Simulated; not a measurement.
# Alloy of SrZrO3 and SrHfO3 (2 of 8 Zr sites exchanged), 40 atoms

Aim: relax the alloy cell and compare the gap by PBEsol and HSE06.

All numbers are computed with an electronic-structure code (PAW, plane waves).

## 1. The system as built

40 atoms (8 Sr, 6 Zr, 2 Hf, 24 O); a = 8.251 Å, b = 8.251 Å, c = 8.251 Å, α = 90.00°, β = 90.00°, γ = 90.00°. All atoms were shaken off their sites by about 0.02 Å along each axis.

Plan of the steps: (2) PBEsol cell relaxation at the single k point (¼, ¼, ¼), on 1 × NVIDIA H100 80GB HBM3 with 2 threads of AMD EPYC 7R13; (3) HSE06 single point at the Γ point alone, on 1 × NVIDIA H100 80GB HBM3 with 2 threads of AMD EPYC 7R13.

## 2. Relaxing cell and atoms with PBEsol

File in.yaml:

```yaml
crystal:
  lattice:
    - [8.250715, 0.000000, 0.000000]
    - [0.000000, 8.250715, 0.000000]
    - [0.000000, 0.000000, 8.250715]
  atoms:
    - { symbol: Sr, position: [0.000847, 0.001651, 0.995654] }
    - { symbol: Sr, position: [0.995728, 0.998921, 0.495422] }
    - { symbol: Sr, position: [0.999455, 0.497772, 0.001818] }
    - { symbol: Sr, position: [0.001951, 0.496988, 0.496531] }
    - { symbol: Sr, position: [0.496952, 0.998508, 0.003311] }
    - { symbol: Sr, position: [0.502752, 0.001101, 0.501549] }
    - { symbol: Sr, position: [0.502361, 0.500604, 0.001574] }
    - { symbol: Sr, position: [0.502558, 0.496979, 0.501805] }
    - { symbol: Zr, position: [0.247361, 0.253261, 0.253174] }
    - { symbol: Zr, position: [0.251966, 0.251080, 0.747964] }
    - { symbol: Zr, position: [0.247978, 0.749358, 0.244094] }
    - { symbol: Zr, position: [0.257803, 0.746197, 0.751204] }
    - { symbol: Zr, position: [0.751743, 0.247580, 0.250823] }
    - { symbol: Zr, position: [0.754263, 0.248209, 0.747887] }
    - { symbol: Hf, position: [0.752725, 0.747029, 0.249196] }
    - { symbol: Hf, position: [0.752211, 0.750487, 0.751581] }
    - { symbol: O, position: [0.252185, 0.251987, 0.001634] }
    - { symbol: O, position: [0.246521, 0.252179, 0.499554] }
    - { symbol: O, position: [0.250227, 0.753710, 0.002100] }
    - { symbol: O, position: [0.248451, 0.754795, 0.499413] }
    - { symbol: O, position: [0.750748, 0.250629, 0.001138] }
    - { symbol: O, position: [0.750515, 0.253249, 0.503138] }
    - { symbol: O, position: [0.751516, 0.749294, 0.997889] }
    - { symbol: O, position: [0.750640, 0.751794, 0.501133] }
    - { symbol: O, position: [0.996595, 0.250322, 0.253528] }
    - { symbol: O, position: [0.999599, 0.250844, 0.752518] }
    - { symbol: O, position: [0.998182, 0.749064, 0.247382] }
    - { symbol: O, position: [0.996892, 0.747786, 0.751276] }
    - { symbol: O, position: [0.500258, 0.251426, 0.251430] }
    - { symbol: O, position: [0.501212, 0.245116, 0.753589] }
    - { symbol: O, position: [0.502241, 0.749003, 0.246207] }
    - { symbol: O, position: [0.497935, 0.748758, 0.749012] }
    - { symbol: O, position: [0.248098, 0.997117, 0.249560] }
    - { symbol: O, position: [0.250500, 0.997787, 0.749445] }
    - { symbol: O, position: [0.248113, 0.502332, 0.252038] }
    - { symbol: O, position: [0.254899, 0.496611, 0.747311] }
    - { symbol: O, position: [0.749520, 0.997609, 0.247138] }
    - { symbol: O, position: [0.755370, 0.996761, 0.750109] }
    - { symbol: O, position: [0.748815, 0.498076, 0.248579] }
    - { symbol: O, position: [0.751837, 0.500300, 0.752169] }
  symmetry: { detect: false }
kpoints:
  mp_grid: { grid: [1, 1, 1], shift: [0.25, 0.25, 0.25] }
hamiltonian:
  xc: pbesol
scf:
  occupations: { method: fermi_dirac, width: 0.01 }
relax:
  f_tol: 0.03
  max_steps: 80
  escape_saddle: false
  adjacent_minimum: "off"
  cell: { fix: [shape] }
output:
  forces: true
  eigenvalues: true
  populations: true
```

Run with:

```sh
dft run in.yaml --threads 2 --pin off --max-ram 30400MiB --runs-dir r --events-out ev --progress --plain --backend cuda --devices 0, --max-vram 18GiB
```

The program printed:

```text
Pseudopotentials: kind: paw
Functional definition: PBEsol
  exchange = pbesol_x
  correlation = pbesol_c
Crystal: 40 atoms, lattice volume = 561.662 Å³
Basis set: ecut = 420 eV, 11067 PW (Γ), exchange–correlation on 120×120×120 points (8 copies of the dense FFT grid, shifted against one another)
Bands: 214, of which v1, the nominal top of the filled ones, is band 174 counted from 1 (173 counted from 0)
Symmetry: 1 space group operations
k-points: 1
Non-local potential: Sr, projectors of the file, l = 0: 3, l = 1: 2, l = 2: 2
Non-local potential: Zr, projectors of the file, l = 0: 3, l = 1: 2, l = 2: 2, l = 3: 2
Non-local potential: Hf, projectors of the file, l = 0: 3, l = 1: 2, l = 2: 2, l = 3: 3
Non-local potential: O, projectors of the file, l = 0: 2, l = 1: 2, l = 2: 1
PAW form: soft (Blöchl's): semilocal exchange-correlation on the pseudo side does not see the compensation charge
PAW frozen core: Sr, regenerated for the run's functional, and the local potential with it (the file was generated under x = pbe(κ = 0.804, μ = 0.2195149727645171), c = pbe(β = 0.06672455060314922))
PAW frozen core: Zr, regenerated for the run's functional, and the local potential with it (the file was generated under x = pbe(κ = 0.804, μ = 0.2195149727645171), c = pbe(β = 0.06672455060314922))
PAW frozen core: Hf, regenerated for the run's functional, and the local potential with it (the file was generated under x = pbe(κ = 0.804, μ = 0.2195149727645171), c = pbe(β = 0.06672455060314922))
PAW frozen core: O, regenerated for the run's functional, and the local potential with it (the file was generated under x = pbe(κ = 0.804, μ = 0.2195149727645171), c = pbe(β = 0.06672455060314922))
PAW one-centre angular grid: Sr, 110 points (default); XC on 64 Gauss nodes
PAW one-centre angular grid: Zr, 590 points (default); XC on 64 Gauss nodes
PAW one-centre angular grid: Hf, 590 points (default); XC on 64 Gauss nodes
PAW one-centre angular grid: O, 110 points (default); XC on 64 Gauss nodes
Initial density: superposition of atomic densities (neutral atoms: chi_scale 0, normalization atom), corrected by the library's trained network
Initial wavefunctions: pseudopotential atomic-orbital guess
Functional: x = pbesol(κ = 0.804, μ = 0.12345679012345678), c = pbesol(β = 0.046)
SCF iter   1: F=—  HF=-97437.881309 eV  |F-HF|=—  |Δ(HF+E_count)|=         —  Δρ=1.64e-2  dr2=1.29e0  ethr=1.77e-3  ⟨swp⟩=9.0  Hψ=974  notcnv=0  defer=12
preconditioner: auto → Resta (q_TF=auto, 2.519 Å⁻¹)  ε∞=4.1  [insulator: Δε(μ)=3.919 eV  Ē_g=15.526 eV  σ=0.010 eV  W_gap=1.00  n_scr=146 (ndim 8)  ℏωp=27.3 eV  f_vac=0.004  D(μ)=0.00/eV (n_scr^D=0)  ε∞_Penn≈4.1]
SCF iter   2: F=—  HF=-97437.595270 eV  |F-HF|=—  |Δ(HF+E_count)|=   2.86e-1  Δρ=4.31e-3  dr2=5.78e-2  ethr=3.72e-4  ⟨swp⟩=2.0  Hψ=378  notcnv=0  defer=34
SCF iter   3: F=—  HF=-97437.583026 eV  |F-HF|=—  |Δ(HF+E_count)|=   1.22e-2  Δρ=1.23e-3  dr2=5.98e-3  ethr=1.66e-5  ⟨swp⟩=2.0  Hψ=320  notcnv=0  defer=34
SCF iter   4: F=—  HF=-97437.582968 eV  |F-HF|=—  |Δ(HF+E_count)|=   5.79e-5  Δρ=3.79e-4  dr2=5.23e-4  ethr=1.72e-6  ⟨swp⟩=2.0  Hψ=360  notcnv=0  defer=34
SCF iter   5: F=—  HF=-97437.582959 eV  |F-HF|=—  |Δ(HF+E_count)|=   9.17e-6  Δρ=1.28e-4  dr2=4.61e-5  ethr=1.50e-7  ⟨swp⟩=2.0  Hψ=354  notcnv=0  defer=34
SCF iter   6: F=—  HF=-97437.582719 eV  |F-HF|=—  |Δ(HF+E_count)|=   2.40e-4  Δρ=5.16e-5  dr2=1.43e-5  ethr=1.32e-8  ⟨swp⟩=2.0  Hψ=332  notcnv=0  defer=34
SCF iter   7: F=—  HF=-97437.582719 eV  |F-HF|=—  |Δ(HF+E_count)|=   1.09e-7  Δρ=2.13e-5  dr2=2.33e-6  ethr=4.12e-9  ⟨swp⟩=2.0  Hψ=314  notcnv=0  defer=34
SCF iter   8: F=—  HF=-97437.582719 eV  |F-HF|=—  |Δ(HF+E_count)|=   8.55e-8  Δρ=6.52e-6  dr2=2.48e-7  ethr=6.69e-10  ⟨swp⟩=2.0  Hψ=314  notcnv=0  defer=34
SCF iter   9: F=-97437.582719 eV  HF=-97437.582719 eV  |F-HF|=4.28e-9  |Δ(HF+E_count)|=   7.14e-8  Δρ=1.74e-6  dr2=1.71e-8  ethr=2.87e-11  ⟨swp⟩=15.0  Hψ=1395  notcnv=0
SCF 1 converged in 9 iterations: F = -97437.582719 eV  dr2 = 1.71e-8
relax step   1: F+E_penalty+E_count = -97437.58271916 eV  Δ(F+E_penalty+E_count) = +0.000e0 eV  max|allowed force component| = 1.580e0 eV/Å  Δτ_max = 0.0000 Å  P = +0.035 GPa  Ω = 561.662 Å³  fix = [alpha, beta, gamma, b/a, c/a]  reactions: b/a -0.087, c/a -0.046 GPa; alpha +0.364, beta +0.369, gamma +0.341 GPa/rad  (9 SCF iters, dr2 threshold 1.00e-7 eV, accepted)
[... from here on, the SCF cycles and remarks between the steps are left out ...]
relax step   2: F+E_penalty+E_count = -97437.57709207 eV  Δ(F+E_penalty+E_count) = +5.627e-3 eV  max|allowed force component| = 1.167e0 eV/Å  Δτ_max = 0.1949 Å  P = +0.317 GPa  Ω = 560.654 Å³  energy of the carried Pulay correction = +3.615e-3 eV  fix = [alpha, beta, gamma, b/a, c/a]  (8 SCF iters, dr2 threshold 4.00e-6 eV, rejected (line search))
relax step   3: F+E_penalty+E_count = -97437.92197356 eV  Δ(F+E_penalty+E_count) = -3.393e-1 eV  max|allowed force component| = 1.499e-1 eV/Å  Δτ_max = 0.0975 Å  P = +0.192 GPa  Ω = 560.229 Å³  energy of the carried Pulay correction = +5.143e-3 eV  fix = [alpha, beta, gamma, b/a, c/a]  reactions: b/a -0.023, c/a +0.014 GPa; alpha +0.357, beta +0.373, gamma +0.377 GPa/rad  (12 SCF iters, accepted) [...]
relax step   4: F+E_penalty+E_count = -97438.02644754 eV  Δ(F+E_penalty+E_count) = -1.045e-1 eV  max|allowed force component| = 5.539e-1 eV/Å  Δτ_max = 0.1000 Å  P = -0.050 GPa  Ω = 560.531 Å³  energy of the carried Pulay correction = +4.055e-3 eV  fix = [alpha, beta, gamma, b/a, c/a]  reactions: b/a -0.109, c/a +0.144 GPa; alpha +0.341, beta +0.377, gamma +0.392 GPa/rad  (7 SCF iters, dr2 thresho [...]
relax step   5: F+E_penalty+E_count = -97438.44771358 eV  Δ(F+E_penalty+E_count) = -4.213e-1 eV  max|allowed force component| = 6.551e-1 eV/Å  Δτ_max = 0.1500 Å  P = -0.229 GPa  Ω = 558.792 Å³  energy of the carried Pulay correction = +1.031e-2 eV  fix = [alpha, beta, gamma, b/a, c/a]  reactions: b/a -0.372, c/a +0.591 GPa; alpha +0.312, beta +0.359, gamma +0.375 GPa/rad  (7 SCF iters, dr2 thresho [...]
relax step   6: F+E_penalty+E_count = -97439.22527026 eV  Δ(F+E_penalty+E_count) = -7.776e-1 eV  max|allowed force component| = 3.963e-1 eV/Å  Δτ_max = 0.2000 Å  P = -0.267 GPa  Ω = 553.455 Å³  energy of the carried Pulay correction = +2.963e-2 eV  fix = [alpha, beta, gamma, b/a, c/a]  reactions: b/a -0.864, c/a +1.365 GPa; alpha +0.252, beta +0.323, gamma +0.287 GPa/rad  (7 SCF iters, dr2 thresho [...]
relax step   7: F+E_penalty+E_count = -97439.57637317 eV  Δ(F+E_penalty+E_count) = -3.511e-1 eV  max|allowed force component| = 6.089e-1 eV/Å  Δτ_max = 0.1963 Å  P = -0.487 GPa  Ω = 547.958 Å³  energy of the carried Pulay correction = +4.972e-2 eV  fix = [alpha, beta, gamma, b/a, c/a]  reactions: b/a -1.557, c/a +2.212 GPa; alpha +0.150, beta +0.521, gamma +0.112 GPa/rad  (7 SCF iters, dr2 thresho [...]
relax step   8: F+E_penalty+E_count = -97440.03550542 eV  Δ(F+E_penalty+E_count) = -4.591e-1 eV  max|allowed force component| = 1.619e-1 eV/Å  Δτ_max = 0.2000 Å  P = -0.062 GPa  Ω = 545.963 Å³  energy of the carried Pulay correction = +5.707e-2 eV  fix = [alpha, beta, gamma, b/a, c/a]  reactions: b/a -0.871, c/a +0.850 GPa; alpha +0.198, beta -0.069, gamma +0.175 GPa/rad  (8 SCF iters, dr2 thresho [...]
relax step   9: F+E_penalty+E_count = -97440.11549403 eV  Δ(F+E_penalty+E_count) = -7.999e-2 eV  max|allowed force component| = 2.772e-2 eV/Å  Δτ_max = 0.1158 Å  P = +0.114 GPa  Ω = 544.840 Å³  energy of the carried Pulay correction = +6.121e-2 eV  fix = [alpha, beta, gamma, b/a, c/a]  reactions: b/a -0.402, c/a +0.188 GPa; alpha +0.206, beta -0.466, gamma +0.206 GPa/rad  (8 SCF iters, dr2 thresho [...]
relax step  10: F+E_penalty+E_count = -97440.11551858 eV  Δ(F+E_penalty+E_count) = -2.455e-5 eV  max|allowed force component| = 8.714e-3 eV/Å  Δτ_max = 0.0106 Å  P = +0.005 GPa  Ω = 545.112 Å³  energy of the carried Pulay correction = +6.021e-2 eV  fix = [alpha, beta, gamma, b/a, c/a]  reactions: b/a -0.373, c/a +0.175 GPa; alpha +0.211, beta -0.544, gamma +0.211 GPa/rad  (8 SCF iters, dr2 thresho [...]
relax step  11: F+E_penalty+E_count = -97440.07198595 eV  Δ(F+E_penalty+E_count) = +4.353e-2 eV  max|allowed force component| = 8.754e-3 eV/Å  Δτ_max = 0.0000 Å  P = -0.163 GPa  Ω = 545.112 Å³  fix = [alpha, beta, gamma, b/a, c/a]  reactions: b/a -0.375, c/a +0.176 GPa; alpha +0.208, beta -0.547, gamma +0.208 GPa/rad  stress off target by 1.63e-1 GPa on what of the cell is left free  SCF on the ba [...]
relax step  12: F+E_penalty+E_count = -97440.07408096 eV  Δ(F+E_penalty+E_count) = -2.095e-3 eV  max|allowed force component| = 2.238e-3 eV/Å  Δτ_max = 0.0017 Å  P = -0.012 GPa  Ω = 544.608 Å³  energy of the carried Pulay correction = +1.779e-3 eV  fix = [alpha, beta, gamma, b/a, c/a]  reactions: b/a -0.372, c/a +0.175 GPa; alpha +0.208, beta -0.539, gamma +0.209 GPa/rad  (6 SCF iters, dr2 thresho [...]
relax step  13: F+E_penalty+E_count = -97440.07408102 eV  Δ(F+E_penalty+E_count) = -6.438e-8 eV  max|allowed force component| = 2.239e-3 eV/Å  Δτ_max = 0.0000 Å  P = -0.015 GPa  Ω = 544.608 Å³  fix = [alpha, beta, gamma, b/a, c/a]  reactions: b/a -0.372, c/a +0.175 GPa; alpha +0.208, beta -0.539, gamma +0.209 GPa/rad  stress off target by 1.48e-2 GPa on what of the cell is left free  SCF on the ba [...]
SCF converged after 5 iterations
Free energy (F): -97440.074081 eV
Harris-Foulkes:  -97440.074081 eV  (|F-HF|=1.46e-10)
Internal energy: -97440.074081 eV  (E = F + TS)
E sigma→0 (E₀):  -97440.074081 eV
Fermi energy:    11.568753 eV
--- Per-component energies (eV) ---
  E_band       = -1193.192343
  E_kinetic    = 9038.534290
  E_local      = -31082.296757  (includes V_loc(G=0)·N_el)
  E_nonlocal   = 773.294373
  E_hartree    = 12076.719933
  E_xc         = -4709.323061
  E_vxc        = -5248.610602  (∫ρ·V_xc dr)
  E_paw        = -55818.716880  (= ΣΔE_a)
  E_vpaw       = 1172.387067  (= ΣTr[D̂ρ^β])
  E_aug_tail   = 0.059344  (compensation charges beyond the density's cutoff)
  E_ewald      = -27723.763516
  E_core_change = 5.418195  (= ΣΔE_core)
  E_smearing   = -0.000000  (= −TS)
  E_closure    = 0.000000  (closes the sum)
  Σ components = -97440.074081   (vs F -97440.074081, Δ=0.00e0)
--- Forces (eV/Å), atoms counted from 1 ---
  atom   1  Sr    -0.00131035     0.00013754    -0.00088095
  atom   2  Sr    -0.00216127     0.00017360     0.00016950
  atom   3  Sr    -0.00033922     0.00017471     0.00032992
  atom   4  Sr     0.00001039     0.00012514     0.00134733
  atom   5  Sr     0.00075462    -0.00015338    -0.00138544
  atom   6  Sr     0.00055896     0.00020637    -0.00063319
  atom   7  Sr     0.00223934    -0.00004562    -0.00047586
  atom   8  Sr     0.00125620    -0.00053131     0.00117679
  atom   9  Zr     0.00006562    -0.00031296    -0.00002488
  atom  10  Zr     0.00026556    -0.00004126    -0.00038398
  atom  11  Zr    -0.00019606    -0.00018124     0.00010036
  atom  12  Zr    -0.00020954    -0.00029848    -0.00003311
  atom  13  Zr    -0.00032771    -0.00063243     0.00018505
  atom  14  Zr    -0.00056460    -0.00006722    -0.00014322
  atom  15  Hf    -0.00006202     0.00003427    -0.00024062
  atom  16  Hf     0.00008775    -0.00032524     0.00036101
  atom  17  O     -0.00026288     0.00001755     0.00007523
  atom  18  O      0.00010332    -0.00017907    -0.00003037
  atom  19  O     -0.00009754     0.00014374    -0.00016671
  atom  20  O      0.00023567    -0.00013617     0.00007951
  atom  21  O     -0.00003641     0.00022117     0.00058141
  atom  22  O      0.00027299    -0.00006289    -0.00056785
  atom  23  O     -0.00011865    -0.00003806     0.00048164
  atom  24  O      0.00005158     0.00002144    -0.00020384
  atom  25  O      0.00163777     0.00026894     0.00013009
  atom  26  O      0.00068194    -0.00003157     0.00014502
  atom  27  O      0.00176656    -0.00025254     0.00011419
  atom  28  O      0.00107745    -0.00010041     0.00010555
  atom  29  O     -0.00140038    -0.00004062    -0.00031153
  atom  30  O     -0.00072657    -0.00007541     0.00015108
  atom  31  O     -0.00165472     0.00024099    -0.00015066
  atom  32  O     -0.00157730     0.00014977    -0.00029914
  atom  33  O     -0.00049852     0.00053418     0.00000565
  atom  34  O     -0.00033032     0.00011842    -0.00032592
  atom  35  O      0.00055266    -0.00020097     0.00005764
  atom  36  O      0.00012818     0.00017225     0.00053186
  atom  37  O     -0.00096075     0.00094206    -0.00017903
  atom  38  O      0.00018467     0.00075184    -0.00087195
  atom  39  O      0.00086670    -0.00031616     0.00035965
  atom  40  O      0.00003672    -0.00041065     0.00081971
  max |Σ_I F_I| component: 3.29e-7 eV/Å
--- Stress (GPa, compression-positive) ---
        0.182207      -0.208509       0.538903
       -0.208509      -0.386292      -0.208372
        0.538903      -0.208372       0.159757
  P = ⅓ Tr σ = -0.0148 GPa (-0.148 kbar)
--- Band table (eV) ---
  k-point 0: bands = [... 162 lower levels ..., "8.8401", "8.8565", "8.9435", "8.9693", "9.0137", "9.0151", "9.1855", "9.2343", "9.2499", "9.3525", "9.3558", "9.3566", "13.7714", "13.8918", "13.9058", "14.0421", "14.0712", "14.1866", "14.7419", "14.7960", "14.8501", "14.8680", "14.9265", "15.0926", ... 28 higher levels ...]
--- Relaxed structure (11 steps of the walk, 10 accepted, 2 SCFs on fresh bases) ---
  F+E_penalty+E_count = -97440.07408102 eV   max|allowed force component| = 2.239e-3 eV/Å   (the final SCF, on the basis selected at the relaxed cell)
  cell:  # Å, volume = 544.6078 Å³
    - [8.166349287143467, 7.991246218501807e-113, 5.543739989543942e-112]
    - [7.991246218501807e-113, 8.166349287143467, 5.0873108536138746e-113]
    - [5.543739989543942e-112, 5.0873108536138746e-113, 8.166349287143467]
  atoms:
    - { symbol: Sr, position: [-0.01811986698712709, -0.0009229357553883886, 0.9883275677634633] }
    - { symbol: Sr, position: [0.9875287341828984, 0.9991782267982626, 0.4816452422889915] }
[... 38 atoms left out; the next input holds them all, rounded ...]
--- Löwdin populations: 40 sites ---
  site symbol       q [e]
     0     Sr      8.2555
     1     Sr      8.2556
     2     Sr      8.2560
     3     Sr      8.2559
     4     Sr      8.2559
     5     Sr      8.2560
     6     Sr      8.2556
     7     Sr      8.2555
     8     Zr     10.7904
     9     Zr     10.7901
    10     Zr     10.7895
    11     Zr     10.7892
    12     Zr     10.7904
    13     Zr     10.7902
    14     Hf     24.8579
    15     Hf     24.8576
    16      O      6.8618
    17      O      6.8618
    18      O      6.8616
    19      O      6.8616
    20      O      6.8603
    21      O      6.8603
    22      O      6.8532
    23      O      6.8532
    24      O      6.8614
    25      O      6.8606
    26      O      6.8577
    27      O      6.8573
    28      O      6.8614
    29      O      6.8606
    30      O      6.8577
    31      O      6.8573
    32      O      6.8666
    33      O      6.8673
    34      O      6.8666
    35      O      6.8673
    36      O      6.8611
    37      O      6.8618
    38      O      6.8611
    39      O      6.8618
  spilling = 0.008154 (of n_electrons = 348.000000)
```

Run time: 29 s. Hardware: 1 × NVIDIA H100 80GB HBM3 with 2 threads of AMD EPYC 7R13, shared host; peak host memory 1.3 GiB.

Step by step (solves on a freshly chosen basis count as rows, and their energies jump a little):

```tsv
accepted step	energy change (eV)	largest force component (eV/Å)	SCF cycles	pressure (GPa)
1	0.000	1.580	9	0.03
2	-0.339	0.150	12	0.19
3	-0.444	0.554	7	-0.05
4	-0.865	0.655	7	-0.23
5	-1.643	0.396	7	-0.27
6	-1.994	0.609	7	-0.49
7	-2.453	0.162	8	-0.06
8	-2.533	0.028	8	0.11
9	-2.533	0.009	8	0.01
10	-2.489	0.009	6	-0.16
11	-2.491	0.002	6	-0.01
12	-2.491	0.002	5	-0.01
```

Largest shifts, less the median shift:

```tsv
atom	shift (Å)	dx	dy	dz
O19	0.485	0.292	-0.388	-0.009
O33	0.476	0.414	0.009	-0.234
O34	0.475	-0.229	0.004	0.417
O25	0.472	0.031	-0.350	-0.315
O31	0.466	-0.005	-0.333	0.326
O37	0.465	-0.228	-0.001	0.405
O18	0.456	-0.257	-0.377	0.010
O21	0.450	-0.296	-0.340	-0.003
```

|  | before | after | change |
| --- | --- | --- | --- |
| a (Å) | 8.251 | 8.166 | -1.02 % |
| b (Å) | 8.251 | 8.166 | -1.02 % |
| c (Å) | 8.251 | 8.166 | -1.02 % |
| volume (Å³/atom) | 14.042 | 13.615 | -3.04 % |

Bonds in the relaxed cell, counted within a distance cut:

```tsv
pair	count	mean (Å)	spread (Å)	least	most
Hf–O	12	2.083	0.002	2.080	2.086
O–Sr	64	2.691	0.155	2.495	2.916
O–Zr	36	2.092	0.003	2.086	2.097
```

At the single k point (¼, ¼, ¼) the filled levels end at 9.357 eV and the empty ones begin at 13.771 eV, a spacing of 4.41 eV.

(Part 1 of 2 ends here.)
